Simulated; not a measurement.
# Au2S3: a trial structure relaxed, part 2 of 2

Aim: relax Au2S3 from this start, tetradymite type (R-3m, No. 166), and see where it ends.

DFT PBE, scalar-relativistic, plane waves, PAW.

## 4. Relaxing cell and atoms

input.yaml

```yaml
crystal:
  lattice:
    - [1.8819689121, 1.086555258, 7.5702340572]
    - [-1.8819689121, 1.086555258, 7.5702340572]
    - [0.0, -2.173110516, 7.5702340572]
  atoms:
    - { symbol: S, position: [0.0, 0.0, 0.0] }
    - { symbol: S, position: [0.2119429225, 0.2119429225, 0.2119429225] }
    - { symbol: S, position: [0.7880570775, 0.7880570775, 0.7880570775] }
    - { symbol: Au, position: [0.4016470333, 0.4016470333, 0.4016470333] }
    - { symbol: Au, position: [0.5983529667, 0.5983529667, 0.5983529667] }
basis:
  ecutwfc: 420
kpoints:
  mp_grid: { grid: [12, 12, 12] }
hamiltonian:
  xc: pbe
scf:
  occupations: { method: gaussian, width: 0.1 }
output:
  forces: true
  stress: true
  eigenvalues: true
relax:
  adjacent_minimum: "off"
  f_tol: 0.01
  max_steps: 80
  cell: { stress_tol: 0.05 }
```

Launch:

```sh
$ dft run input.yaml --threads 1 --pin off --max-ram 2560MiB --backend cpu --events-out ev --progress --plain --runs-dir out
```

Log:

```text
Warning: RAYON_NUM_THREADS=1 ignored (pool sized by the plan → 1); use --threads N
basis.fft_grid_basis auto: the FFT boxes are laid along the combinations [[1, 0, -1], [0, 1, -1], [0, 0, 1]] of the cell's own vectors, 3.764, 3.764 and 7.876 Å long. The dense box has 27×27×54 points. Along the cell's own vectors, as sized, it would have 54×54×54, 4.00 times as many. Of the 12 symmetry operations that the crystal satisfies within crystal.symmetry.tolerance (time reversal apart; of a slab, those that keep its plane) the dense box along the cell's own vectors carries 12, and the one as laid loses 8 of those. basis.fft_grid_basis: typed keeps the cell's own vectors: state it where this run's energies or levels are differenced outside the engine with another run's, or held beside a run that keeps those vectors.
Engine: dft, aarch64-unknown-linux-gnu
Pseudopotentials: kind: paw
Pseudopotential: S, paw, valence charge 6, recommended cutoff 420 eV (normal), S.paw
Pseudopotential: Au, paw, valence charge 19, recommended cutoff 420 eV (normal), Au.paw
Functional definition: PBE
  parameter kappa = 0.804
  parameter beta = 0.06672455060314922
  exchange = pbe_x(kappa = kappa, mu = beta*pi^2/3)
  correlation = pbe_c(beta = beta)
Crystal: 5 atoms, lattice volume = 92.881 Å³
Basis set: ecut = 420 eV, 1801 PW (Γ), FFT grids on a1−a3, a2−a3, a3, exchange–correlation on 54×54×108 points (8 copies of the dense FFT grid, shifted against one another)
Bands: 34, of which v1, the nominal top of the filled ones, is band 28 counted from 1 (27 counted from 0)
Symmetry: 12 space group operations
Space group: R-3m (ITA 166), of the structure as read, at distance tolerance 4.5e-5 Å
k-points: 189 of 1728
Non-local potential: S, projectors of the file, l = 0: 2, l = 1: 2, l = 2: 2
Non-local potential: Au, projectors of the file, l = 0: 3, l = 1: 2, l = 2: 2, l = 3: 1
PAW form: soft (Blöchl's): semilocal exchange-correlation on the pseudo side does not see the compensation charge
PAW one-centre angular grid: S, 110 points (default); XC on 64 Gauss nodes
PAW one-centre angular grid: Au, 590 points (default); XC on 64 Gauss nodes
Initial density: superposition of atomic densities (neutral atoms: chi_scale 0, normalization atom), corrected by the library's trained network
Initial wavefunctions: pseudopotential atomic-orbital guess
Functional: x = pbe(κ = 0.804, μ = 0.2195149727645171), c = pbe(β = 0.06672455060314922)
SCF iter   1: F=—  HF=-29003.752355 eV  |F-HF|=—  |Δ(HF+E_count)|=         —  Δρ=2.77e-3  dr2=5.50e-3  ethr=1.77e-3  ⟨swp⟩=5.5  Hψ=25609  notcnv=0
preconditioner: auto → Kerker (q_TF=auto, 2.508 Å⁻¹)  [metal: Δε(μ)=0.003 eV  Ē_g=9.028 eV  σ=0.100 eV  W_gap=0.02  n_scr=30 (ndim 8)  ℏωp=24.4 eV  f_vac=0.002  D(μ)=3.05/eV (n_scr^D=28)]
SCF iter   2: F=—  HF=-29003.753234 eV  |F-HF|=—  |Δ(HF+E_count)|=   8.79e-4  Δρ=1.54e-3  dr2=1.83e-3  ethr=9.82e-6  ⟨swp⟩=2.0  Hψ=9303  notcnv=0
SCF iter   3: F=—  HF=-29003.753369 eV  |F-HF|=—  |Δ(HF+E_count)|=   1.35e-4  Δρ=2.23e-4  dr2=8.48e-5  ethr=3.26e-6  ⟨swp⟩=2.0  Hψ=9941  notcnv=0
SCF iter   4: F=—  HF=-29003.753380 eV  |F-HF|=—  |Δ(HF+E_count)|=   1.11e-5  Δρ=8.91e-5  dr2=2.03e-5  ethr=1.51e-7  ⟨swp⟩=2.4  Hψ=9725  notcnv=0
SCF iter   5: F=—  HF=-29003.753384 eV  |F-HF|=—  |Δ(HF+E_count)|=   3.71e-6  Δρ=2.80e-5  dr2=2.13e-6  ethr=3.63e-8  ⟨swp⟩=2.2  Hψ=9062  notcnv=0
SCF iter   6: F=—  HF=-29003.753384 eV  |F-HF|=—  |Δ(HF+E_count)|=   2.76e-7  Δρ=9.32e-6  dr2=1.78e-7  ethr=3.81e-9  ⟨swp⟩=2.0  Hψ=9383  notcnv=0
SCF iter   7: F=-29003.753384 eV  HF=-29003.753384 eV  |F-HF|=8.19e-9  |Δ(HF+E_count)|=   3.13e-8  Δρ=2.84e-6  dr2=2.27e-8  ethr=1.79e-10  ⟨swp⟩=7.9  Hψ=26007  notcnv=0
SCF 1 converged in 7 iterations: F = -29003.753384 eV  dr2 = 2.27e-8
relax step   1: F+E_penalty+E_count = -29003.75338421 eV  Δ(F+E_penalty+E_count) = +0.000e0 eV  max|allowed force component| = 8.080e-2 eV/Å  Δτ_max = 0.0000 Å  P = -0.191 GPa  Ω = 92.881 Å³  (7 SCF iters, dr2 threshold 1.00e-7 eV, accepted)
Crystal: 5 atoms, lattice volume = 92.118 Å³
Initial density: handed on by an earlier stage of this run
Initial wavefunctions: those handed on with the density
iter 1 solved again at ethr=9.99e-6 eV; its pass at ethr=3.10e-3 eV (dr2=5.60e-3 eV) is discarded
SCF iter   1: F=—  HF=-29003.757705 eV  |F-HF|=—  |Δ(HF+E_count)|=         —  Δρ=1.61e-3  dr2=5.55e-3  ethr=9.99e-6  ⟨swp⟩=1.1  Hψ=29059  notcnv=0
preconditioner: auto → Kerker (q_TF=auto, 2.511 Å⁻¹)  [metal: Δε(μ)=0.006 eV  Ē_g=9.048 eV  σ=0.100 eV  W_gap=0.03  n_scr=30 (ndim 8)  ℏωp=24.5 eV  f_vac=0.000  D(μ)=3.07/eV (n_scr^D=28)]
SCF iter   2: F=—  HF=-29003.757306 eV  |F-HF|=—  |Δ(HF+E_count)|=   3.99e-4  Δρ=9.38e-4  dr2=2.25e-3  ethr=9.91e-6  ⟨swp⟩=1.0  Hψ=6426  notcnv=0
SCF iter   3: F=—  HF=-29003.757044 eV  |F-HF|=—  |Δ(HF+E_count)|=   2.62e-4  Δρ=1.31e-4  dr2=5.83e-5  ethr=4.01e-6  ⟨swp⟩=1.1  Hψ=6456  notcnv=0
SCF iter   4: F=—  HF=-29003.757146 eV  |F-HF|=—  |Δ(HF+E_count)|=   1.02e-4  Δρ=4.49e-5  dr2=4.79e-6  ethr=1.04e-7  ⟨swp⟩=2.5  Hψ=9227  notcnv=0
SCF iter   5: F=—  HF=-29003.757146 eV  |F-HF|=—  |Δ(HF+E_count)|=   1.81e-7  Δρ=1.55e-5  dr2=8.11e-7  ethr=8.55e-9  ⟨swp⟩=2.1  Hψ=9764  notcnv=0
SCF iter   6: F=-29003.757146 eV  HF=-29003.757146 eV  |F-HF|=2.26e-8  |Δ(HF+E_count)|=   3.35e-8  Δρ=5.81e-6  dr2=7.49e-8  ethr=7.29e-10  ⟨swp⟩=4.9  Hψ=23899  notcnv=0
SCF 2 converged in 6 iterations: F = -29003.757146 eV  dr2 = 7.49e-8
relax step   2: F+E_penalty+E_count = -29003.75714606 eV  Δ(F+E_penalty+E_count) = -3.762e-3 eV  max|allowed force component| = 6.954e-2 eV/Å  Δτ_max = 0.0280 Å  P = +0.144 GPa  Ω = 92.118 Å³  energy of the carried Pulay correction = +1.362e-4 eV  (6 SCF iters, dr2 threshold 4.08e-7 eV, accepted)
Crystal: 5 atoms, lattice volume = 91.681 Å³
Basis set: ecut = 420 eV, 1789 PW (Γ), FFT grids on a1−a3, a2−a3, a3, exchange–correlation on 54×54×108 points (8 copies of the dense FFT grid, shifted against one another)
iter 1 solved again at ethr=7.47e-6 eV; its pass at ethr=3.10e-3 eV (dr2=4.18e-3 eV) is discarded
SCF iter   1: F=—  HF=-29003.759381 eV  |F-HF|=—  |Δ(HF+E_count)|=         —  Δρ=1.50e-3  dr2=4.03e-3  ethr=7.47e-6  ⟨swp⟩=2.4  Hψ=26610  notcnv=0
preconditioner: auto → Kerker (q_TF=auto, 2.513 Å⁻¹)  [metal: Δε(μ)=0.005 eV  Ē_g=9.044 eV  σ=0.100 eV  W_gap=0.03  n_scr=30 (ndim 8)  ℏωp=24.5 eV  f_vac=0.000  D(μ)=3.18/eV (n_scr^D=30)]
SCF iter   2: F=—  HF=-29003.759033 eV  |F-HF|=—  |Δ(HF+E_count)|=   3.48e-4  Δρ=7.92e-4  dr2=1.34e-3  ethr=7.20e-6  ⟨swp⟩=1.0  Hψ=6426  notcnv=0
SCF iter   3: F=—  HF=-29003.758875 eV  |F-HF|=—  |Δ(HF+E_count)|=   1.58e-4  Δρ=1.25e-4  dr2=6.00e-5  ethr=2.39e-6  ⟨swp⟩=1.0  Hψ=6435  notcnv=0
SCF iter   4: F=—  HF=-29003.759002 eV  |F-HF|=—  |Δ(HF+E_count)|=   1.26e-4  Δρ=4.06e-5  dr2=5.38e-6  ethr=1.07e-7  ⟨swp⟩=1.3  Hψ=6527  notcnv=0
SCF iter   5: F=—  HF=-29003.759001 eV  |F-HF|=—  |Δ(HF+E_count)|=   5.89e-7  Δρ=1.68e-5  dr2=3.84e-7  ethr=9.61e-9  ⟨swp⟩=2.1  Hψ=8970  notcnv=0
SCF iter   6: F=-29003.759001 eV  HF=-29003.759001 eV  |F-HF|=4.66e-8  |Δ(HF+E_count)|=   5.98e-8  Δρ=4.33e-6  dr2=7.56e-8  ethr=5.40e-10  ⟨swp⟩=4.8  Hψ=24108  notcnv=0
SCF 3 converged in 6 iterations: F = -29003.759001 eV  dr2 = 7.56e-8
relax step   3: F+E_penalty+E_count = -29003.75900107 eV  Δ(F+E_penalty+E_count) = -1.855e-3 eV  max|allowed force component| = 1.146e-2 eV/Å  Δτ_max = 0.0264 Å  P = +0.097 GPa  Ω = 91.681 Å³  energy of the carried Pulay correction = +2.147e-4 eV  (6 SCF iters, dr2 threshold 3.02e-7 eV, accepted)
Crystal: 5 atoms, lattice volume = 91.724 Å³
iter 1 solved again at ethr=1.85e-6 eV; its pass at ethr=3.10e-3 eV (dr2=1.04e-3 eV) is discarded
SCF iter   1: F=—  HF=-29003.759006 eV  |F-HF|=—  |Δ(HF+E_count)|=         —  Δρ=6.68e-4  dr2=1.05e-3  ethr=1.85e-6  ⟨swp⟩=2.3  Hψ=26476  notcnv=0
preconditioner: auto → Kerker (q_TF=auto, 2.513 Å⁻¹)  [metal: Δε(μ)=0.008 eV  Ē_g=9.025 eV  σ=0.100 eV  W_gap=0.04  n_scr=30 (ndim 8)  ℏωp=24.5 eV  f_vac=0.000  D(μ)=3.19/eV (n_scr^D=30)]
SCF iter   2: F=—  HF=-29003.758928 eV  |F-HF|=—  |Δ(HF+E_count)|=   7.85e-5  Δρ=3.55e-4  dr2=3.73e-4  ethr=1.85e-6  ⟨swp⟩=1.0  Hψ=6426  notcnv=0
SCF iter   3: F=—  HF=-29003.758882 eV  |F-HF|=—  |Δ(HF+E_count)|=   4.59e-5  Δρ=6.27e-5  dr2=2.17e-5  ethr=6.66e-7  ⟨swp⟩=1.0  Hψ=6426  notcnv=0
SCF iter   4: F=—  HF=-29003.758996 eV  |F-HF|=—  |Δ(HF+E_count)|=   1.15e-4  Δρ=2.83e-5  dr2=3.15e-6  ethr=3.88e-8  ⟨swp⟩=1.0  Hψ=6426  notcnv=0
SCF iter   5: F=—  HF=-29003.758996 eV  |F-HF|=—  |Δ(HF+E_count)|=   4.62e-7  Δρ=1.37e-5  dr2=2.32e-7  ethr=5.62e-9  ⟨swp⟩=2.0  Hψ=9174  notcnv=0
SCF iter   6: F=-29003.758996 eV  HF=-29003.758996 eV  |F-HF|=5.24e-9  |Δ(HF+E_count)|=   3.59e-8  Δρ=4.01e-6  dr2=2.73e-8  ethr=9.38e-11  ⟨swp⟩=4.5  Hψ=23376  notcnv=0
SCF 4 converged in 6 iterations: F = -29003.758996 eV  dr2 = 2.73e-8
relax step   4: F+E_penalty+E_count = -29003.75899599 eV  Δ(F+E_penalty+E_count) = +5.076e-6 eV  max|allowed force component| = 2.171e-2 eV/Å  Δτ_max = 0.0079 Å  P = -0.113 GPa  Ω = 91.724 Å³  energy of the carried Pulay correction = +2.069e-4 eV  (6 SCF iters, dr2 threshold 5.25e-8 eV, accepted)
Crystal: 5 atoms, lattice volume = 91.661 Å³
iter 1 solved again at ethr=5.97e-7 eV; its pass at ethr=3.10e-3 eV (dr2=3.35e-4 eV) is discarded
SCF iter   1: F=—  HF=-29003.759033 eV  |F-HF|=—  |Δ(HF+E_count)|=         —  Δρ=3.78e-4  dr2=3.37e-4  ethr=5.97e-7  ⟨swp⟩=2.3  Hψ=24594  notcnv=0
preconditioner: auto → Kerker (q_TF=auto, 2.513 Å⁻¹)  [metal: Δε(μ)=0.005 eV  Ē_g=9.034 eV  σ=0.100 eV  W_gap=0.03  n_scr=30 (ndim 8)  ℏωp=24.5 eV  f_vac=0.000  D(μ)=3.19/eV (n_scr^D=30)]
SCF iter   2: F=—  HF=-29003.759011 eV  |F-HF|=—  |Δ(HF+E_count)|=   2.26e-5  Δρ=2.11e-4  dr2=1.35e-4  ethr=5.97e-7  ⟨swp⟩=1.0  Hψ=6426  notcnv=0
SCF iter   3: F=—  HF=-29003.758996 eV  |F-HF|=—  |Δ(HF+E_count)|=   1.48e-5  Δρ=3.12e-5  dr2=5.42e-6  ethr=2.42e-7  ⟨swp⟩=1.1  Hψ=6481  notcnv=0
SCF iter   4: F=—  HF=-29003.759122 eV  |F-HF|=—  |Δ(HF+E_count)|=   1.26e-4  Δρ=1.33e-5  dr2=4.73e-7  ethr=9.68e-9  ⟨swp⟩=1.6  Hψ=7248  notcnv=0
SCF iter   5: F=—  HF=-29003.759122 eV  |F-HF|=—  |Δ(HF+E_count)|=   3.80e-8  Δρ=4.58e-6  dr2=4.40e-8  ethr=8.44e-10  ⟨swp⟩=2.5  Hψ=9178  notcnv=0
SCF iter   6: F=-29003.759122 eV  HF=-29003.759122 eV  |F-HF|=1.49e-10  |Δ(HF+E_count)|=   1.32e-9  Δρ=1.51e-6  dr2=3.58e-9  ethr=6.56e-11  ⟨swp⟩=4.2  Hψ=21174  notcnv=0
SCF 5 converged in 6 iterations: F = -29003.759122 eV  dr2 = 3.58e-9
relax step   5: F+E_penalty+E_count = -29003.75912183 eV  Δ(F+E_penalty+E_count) = -1.258e-4 eV  max|allowed force component| = 2.094e-4 eV/Å  Δτ_max = 0.0033 Å  P = +0.006 GPa  Ω = 91.661 Å³  energy of the carried Pulay correction = +2.183e-4 eV  (6 SCF iters, dr2 threshold 3.67e-8 eV, accepted)
Initial wavefunctions: pseudopotential atomic-orbital guess (no wavefunctions were taken with the density)
iter 1 solved again at ethr=6.82e-8 eV; its pass at ethr=3.10e-3 eV (dr2=3.82e-5 eV) is discarded
SCF iter   1: F=—  HF=-29003.758765 eV  |F-HF|=—  |Δ(HF+E_count)|=         —  Δρ=2.43e-5  dr2=9.97e-8  ethr=6.82e-8  ⟨swp⟩=3.0  Hψ=41516  notcnv=0
preconditioner: auto → Kerker (q_TF=auto, 2.513 Å⁻¹)  [metal: Δε(μ)=0.005 eV  Ē_g=9.035 eV  σ=0.100 eV  W_gap=0.03  n_scr=30 (ndim 8)  ℏωp=24.5 eV  f_vac=0.000  D(μ)=3.19/eV (n_scr^D=30)]
SCF iter   2: F=—  HF=-29003.758895 eV  |F-HF|=—  |Δ(HF+E_count)|=   1.30e-4  Δρ=1.23e-5  dr2=2.47e-8  ethr=1.78e-10  ⟨swp⟩=2.0  Hψ=11611  notcnv=0
SCF iter   3: F=—  HF=-29003.758895 eV  |F-HF|=—  |Δ(HF+E_count)|=   1.95e-8  Δρ=1.90e-6  dr2=1.64e-9  ethr=4.41e-11  ⟨swp⟩=2.6  Hψ=11257  notcnv=0
SCF iter   4: F=—  HF=-29003.758895 eV  |F-HF|=—  |Δ(HF+E_count)|=  8.48e-10  Δρ=3.41e-7  dr2=3.60e-10  ethr=2.92e-12  ⟨swp⟩=2.0  Hψ=11720  notcnv=0
SCF iter   5: F=—  HF=-29003.758895 eV  |F-HF|=—  |Δ(HF+E_count)|=  5.46e-11  Δρ=1.24e-7  dr2=7.38e-11  ethr=1.00e-12  ⟨swp⟩=1.1  Hψ=6572  notcnv=0
SCF iter   6: F=-29003.758895 eV  HF=-29003.758895 eV  |F-HF|=3.64e-12  |Δ(HF+E_count)|=    0.00e0  Δρ=4.47e-8  dr2=4.42e-12  ethr=1.00e-12  ⟨swp⟩=4.0  Hψ=19463  notcnv=0
SCF 6 converged in 6 iterations: F = -29003.758895 eV  dr2 = 4.42e-12
relax step   6: F+E_penalty+E_count = -29003.75889461 eV  Δ(F+E_penalty+E_count) = +2.272e-4 eV  max|allowed force component| = 2.338e-4 eV/Å  Δτ_max = 0.0000 Å  P = +0.006 GPa  Ω = 91.661 Å³  stress off target by 7.62e-3 GPa  SCF on the basis re-selected at this cell (its energy is not comparable with the rows above)  (6 SCF iters)
basis re-selected at this cell: Δ(F+E_penalty+E_count) = +2.272e-4 eV, ΔP = +0.001 GPa vs the last step (what re-selecting the basis moved, of the pressure what is left beyond the Pulay correction that the steps carried, after the strain that the cell walked since its last selection, with what the two solves' SCF thresholds leave and, on support functions, any second-order correction that the steps lacked; it is no measure of the basis error at this ecutwfc). This SCF's stress stands 7.62e-3 GPa from its target on what of the cell is left free (relax.cell.stress_tol is 5.00e-2 GPa) and its largest allowed force component is 2.34e-4 eV/Å (relax.f_tol is 1.00e-2 eV/Å): within both
SCF converged after 6 iterations
Free energy (F): -29003.758895 eV
Harris-Foulkes:  -29003.758895 eV  (|F-HF|=3.64e-12)
Internal energy: -29003.742968 eV  (E = F + TS)
E sigma→0 (E₀):  -29003.750931 eV
Entropy (-TS):   -0.015926 eV (-3.185 meV/atom)
Fermi energy:    11.858010 eV
--- Per-component energies (eV) ---
  E_band       = -663.387753
  E_kinetic    = 1521.157381
  E_local      = -5493.230727  (includes V_loc(G=0)·N_el)
  E_nonlocal   = 233.976732
  E_hartree    = 2309.691445
  E_xc         = -744.349144
  E_vxc        = -809.022196  (∫ρ·V_xc dr)
  E_paw        = -21212.504160  (= ΣΔE_a)
  E_vpaw       = -735.654843  (= ΣTr[D̂ρ^β])
  E_aug_tail   = 0.002901  (compensation charges beyond the density's cutoff)
  E_ewald      = -5618.487396
  E_smearing   = -0.015926  (= −TS)
  E_closure    = -0.000000  (closes the sum)
  Σ components = -29003.758895   (vs F -29003.758895, Δ=0.00e0)
--- Forces (eV/Å), atoms counted from 1 ---
  atom   1  S     -0.00000000     0.00000000     0.00000000
  atom   2  S     -0.00000000    -0.00000000     0.00002288
  atom   3  S      0.00000000     0.00000000    -0.00002288
  atom   4  Au     0.00000000     0.00000000    -0.00023378
  atom   5  Au    -0.00000000    -0.00000000     0.00023378
  max |Σ_I F_I| component: 4.63e-18 eV/Å
--- Stress (GPa, compression-positive) ---
        0.007616      -0.000000       0.000000
       -0.000000       0.007616      -0.000000
        0.000000      -0.000000       0.004267
  P = ⅓ Tr σ = 0.0065 GPa (0.065 kbar)
--- Band table (eV; the first three rows and the last of 189) ---
  k-point 0: bands = ["-94.0171", "-94.0170", "-45.4611", "-45.4611", "-45.4607", "-45.4607", "-45.4140", "-45.4109", "-2.9420", "-1.4966", "-0.9636", "5.7384", "5.7384", "5.9015", "6.0555", "6.1788", "6.1788", "7.4387", "7.4387", "7.7087", "7.7087", "8.5969", "8.9376", "10.3203", "10.3203", "11.1485", "11.1485", "11.6628", "13.2715", "13.2715", "14.3293", "16.1851", "17.0248", "18.1694"]
  k-point 1: bands = ["-94.0171", "-94.0170", "-45.4615", "-45.4612", "-45.4611", "-45.4608", "-45.4139", "-45.4109", "-2.8714", "-1.4934", "-0.9260", "5.5962", "5.6272", "5.7543", "6.2317", "6.2538", "6.4832", "7.3725", "7.3916", "7.6772", "7.7125", "8.6459", "8.8589", "10.0504", "10.1436", "10.6067", "11.4229", "12.2525", "12.8063", "13.0099", "14.7457", "16.4731", "16.8871", "17.7412"]
  k-point 2: bands = ["-94.0170", "-94.0170", "-45.4626", "-45.4622", "-45.4615", "-45.4610", "-45.4137", "-45.4109", "-2.6659", "-1.4819", "-0.8326", "5.2817", "5.5152", "5.7967", "6.3708", "6.5709", "6.7857", "7.1617", "7.2923", "7.5530", "7.7203", "8.5031", "8.8747", "9.7632", "9.8880", "10.0444", "11.7970", "11.9382", "12.3851", "12.8019", "15.6627", "15.8993", "17.2706", "18.2545"]
  k-point 188: bands = ["-94.0171", "-94.0170", "-45.4611", "-45.4611", "-45.4607", "-45.4607", "-45.4139", "-45.4110", "-2.5729", "-2.3683", "-0.3137", "4.8014", "5.6782", "5.6782", "6.2763", "6.2763", "7.1193", "7.4006", "7.4006", "7.7431", "7.7431", "8.5698", "9.7699", "9.9322", "9.9322", "10.2406", "12.2383", "12.2383", "12.3852", "12.3852", "15.1688", "16.2766", "16.3437", "18.7394"]
--- Relaxed structure (5 steps of the walk, 5 accepted, 1 SCFs on fresh bases) ---
  F+E_penalty+E_count = -29003.75889461 eV   max|allowed force component| = 2.338e-4 eV/Å   (the final SCF, on the basis selected at the relaxed cell)
  cell:  # Å, volume = 91.6606 Å³
    - [1.8710460654033394, 1.0802489495268088, 7.558281860183575]
    - [-1.8710460654033394, 1.0802489495268088, 7.558281860183575]
    - [-2.1159420920217227e-34, -2.1604978990536163, 7.558281860183575]
  atoms:
    - { symbol: S, position: [4.8694496875492476e-20, 4.869449687549233e-20, 4.869449687549254e-20] }
    - { symbol: S, position: [0.20934471222768586, 0.20934471222768586, 0.20934471222768583] }
    - { symbol: S, position: [0.790655287772314, 0.790655287772314, 0.790655287772314] }
    - { symbol: Au, position: [0.4021199554324332, 0.4021199554324332, 0.40211995543243323] }
    - { symbol: Au, position: [0.5978800445675668, 0.5978800445675668, 0.5978800445675669] }
```

It took 3.3 min on 1 thread of Arm Neoverse V1, shared host; peak memory 0.67 GiB.

The steps of the relaxation:

```
step  energy from step 1 (eV/cell)  largest force component (eV/Å)  pressure (GPa)  volume (Å³)
   1                        0.0000                          0.0808           -0.19        92.88
   2                       -0.0038                          0.0695            0.14        92.12
   3                       -0.0056                          0.0115            0.10        91.68
   4                       -0.0056                          0.0217           -0.11        91.72
   5                       -0.0057                          0.0002            0.01        91.66
   6                       -0.0055                          0.0002            0.01        91.66
```

Step 1 is the start. Step 6 repeats the geometry before it on a plane-wave basis chosen anew for that cell, so its energy need not be comparable with the rows above.

Lengths and angles in the start's conventional setting:

|  | before | after | change |
| --- | --- | --- | --- |
| a (Å) | 3.764 | 3.742 | -0.6 % |
| b (Å) | 3.764 | 3.742 | -0.6 % |
| c (Å) | 22.711 | 22.675 | -0.2 % |
| volume (Å³/atom) | 18.58 | 18.33 | -1.3 % |
| shortest distance (Å) | 2.485 | 2.497 | +0.5 % |
| space group (0.01 Å) | R-3m | R-3m | same |

Forces and stress were held to the start's 12 operations: a distortion of lower symmetry was not tested.

## 5. Variant: ecutrho_ratio 12

input.yaml

```yaml
crystal:
  lattice:
    - [1.8710460654, 1.0802489495, 7.5582818602]
    - [-1.8710460654, 1.0802489495, 7.5582818602]
    - [0.0, -2.1604978991, 7.5582818602]
  atoms:
    - { symbol: S, position: [0.0, 0.0, 0.0] }
    - { symbol: S, position: [0.2093447122, 0.2093447122, 0.2093447122] }
    - { symbol: S, position: [0.7906552878, 0.7906552878, 0.7906552878] }
    - { symbol: Au, position: [0.4021199554, 0.4021199554, 0.4021199554] }
    - { symbol: Au, position: [0.5978800446, 0.5978800446, 0.5978800446] }
basis:
  ecutwfc: 420
  ecutrho_ratio: 12
kpoints:
  mp_grid: { grid: [12, 12, 12] }
hamiltonian:
  xc: pbe
scf:
  occupations: { method: gaussian, width: 0.1 }
output:
  forces: true
  eigenvalues: true
  stress: true
```

Launch:

```sh
$ dft run input.yaml --threads 1 --pin off --max-ram 2560MiB --backend cpu --events-out ev --progress --plain --runs-dir out
```

Log, cut to the lines that bear on the results:

```text
Warning: RAYON_NUM_THREADS=1 ignored (pool sized by the plan → 1); use --threads N
[...]
[... 4 set-up lines as earlier in the session ...]
[...]
Crystal: 5 atoms, lattice volume = 91.661 Å³
Basis set: ecut = 420 eV, 1801 PW (Γ), FFT grids on a1−a3, a2−a3, a3, exchange–correlation on 90×90×192 points (8 copies of the dense FFT grid, shifted against one another)
Bands: 34, of which v1, the nominal top of the filled ones, is band 28 counted from 1 (27 counted from 0)
[... 2 set-up lines as earlier in the session ...]
k-points: 189 of 1728
[...]
SCF iter   1: F=—  HF=-29003.757676 eV  |F-HF|=—  |Δ(HF+E_count)|=         —  Δρ=2.58e-3  dr2=3.88e-3  ethr=1.77e-3  ⟨swp⟩=5.5  Hψ=25487  notcnv=0
[...]
SCF iter   7: F=-29003.758684 eV  HF=-29003.758684 eV  |F-HF|=4.99e-9  |Δ(HF+E_count)|=   2.38e-8  Δρ=2.30e-6  dr2=1.48e-8  ethr=1.79e-10  ⟨swp⟩=7.8  Hψ=25858  notcnv=0
[...]
SCF converged after 7 iterations
Free energy (F): -29003.758684 eV
[...]
E sigma→0 (E₀):  -29003.750721 eV
Entropy (-TS):   -0.015926 eV (-3.185 meV/atom)
Fermi energy:    11.858003 eV
[...]
--- Forces (eV/Å), atoms counted from 1 ---
  atom   1  S      0.00000000     0.00000000    -0.00000000
  atom   2  S      0.00000000    -0.00000000     0.00001871
  atom   3  S      0.00000000     0.00000000    -0.00001871
  atom   4  Au     0.00000000     0.00000000    -0.00026503
  atom   5  Au     0.00000000    -0.00000000     0.00026503
[...]
--- Stress (GPa, compression-positive) ---
        0.007582       0.000000       0.000000
       -0.000000       0.007582       0.000000
       -0.000000       0.000000       0.004202
  P = ⅓ Tr σ = 0.0065 GPa (0.065 kbar)
--- Band table (eV; the first three rows and the last of 189) ---
[...]
```

It took 32 s on 1 thread of Arm Neoverse V1, shared host; peak memory 0.79 GiB.

```tsv
run	ending	energy change	pressure (GPa)	gap (eV)	force (eV/Å)	cycles	time
step 4	converged	0	0.0	0.00	0.00	-	3.3 min
variant	converged	0.0 meV/atom	0.0	0.00	0.00	7	32 s
```

Changing the numerical grids leaves the energy as it was (0.0 meV/atom).

## 6. Results

The summary covers parts 1 to 2. Changes of volume or cell count from the first structure of part 1.

Formation energies count from the elements, computed with the same settings in runs not shown here.

| quantity | value |
| --- | --- |
| cell (conventional) | a = 3.742 Å, b = 3.742 Å, c = 22.675 Å, α = 90.00°, β = 90.00°, γ = 120.00° |
| space group | R-3m (No. 166) |
| volume | 18.33 Å³/atom |
| gap on the mesh | none (metal) |
| formation energy from the elements | +0.216 eV/atom |

In words: The space group stayed R-3m, and from the first guess the volume went from 20.28 to 18.33 Å³/atom. The formation energy of +0.22 eV/atom is positive, so the elements lie lower than this structure; another structure of the compound can lie lower. Spin-orbit coupling is left out for Au.
